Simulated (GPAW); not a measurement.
The system is GaF.

```xyz
2
Lattice="3.1659 0.0000 0.0000 0.0000 3.1659 0.0000 0.0000 0.0000 3.1659" Properties=species:S:1:pos:R:3 pbc="T T T"
Ga    0.0000    0.0000    0.0000
F     1.5830    1.5830    1.5830
```

The cell was built by a generator and needn't be a form met in nature.

- Program: GPAW 26.7.0
- Task: relaxation of cell and atoms
- Functional: RPBE
- Dispersion: D3
- Potentials or basis: the program's PAW data sets (release 1.2.1) made for this functional
- Cutoff: 800 eV
- Basis: pw
- k mesh: 8 × 8 × 8
- Occupations: fermi-dirac, width 0.05 eV
- Spin: no spin polarisation

At the start: pressure 10.3 GPa; volume 15.87 Å³/atom.

Task: Where does the relaxation end?

Result: Over 6 steps the energy falls by 95.1 meV/atom and the volume is 18.98 Å³/atom (+19.6 %); space group Pm-3m (No. 221, to 0.05 Å).

The path:
| step | energy change (eV) | largest force (eV/Å) | pressure (GPa) | volume (Å³) |
| --- | --- | --- | --- | --- |
| 1 | 0.0000 | 0.0000 | 10.30 | 31.73 |
| 2 | -0.0518 | 0.0000 | 9.47 | 32.43 |
| 3 | -0.0277 | 0.0000 | -6.62 | 43.78 |
| 4 | -0.1895 | 0.0000 | 0.53 | 37.85 |
| 5 | -0.1906 | 0.0000 | -1.10 | 38.21 |
| 6 | -0.1902 | 0.0000 | -0.02 | 37.97 |

Final structure:
```yaml
crystal:
  lattice:
    - [3.36095, 0.00000, 0.00000]
    - [0.00000, 3.36095, 0.00000]
    - [0.00000, 0.00000, 3.36095]
  atoms:
    - { symbol: Ga, position: [0.00000, 0.00000, 0.00000] }
    - { symbol: F, position: [0.50000, 0.50000, 0.50000] }
```

Caveat: the data sets keep Ga 3d, Li 1s and Be 1s frozen, and some such compounds lay over 1.5 % in volume off other programs; the real-space grid changes only in steps as the cell moves; the volume moved by over 15 % at a fixed basis, so the end points are rough.

The RPBE+D3 cell relaxation behind this (2 atoms in its input) took 97 s on one thread of Arm Neoverse V1. The host was shared with other jobs, which can slow a run.
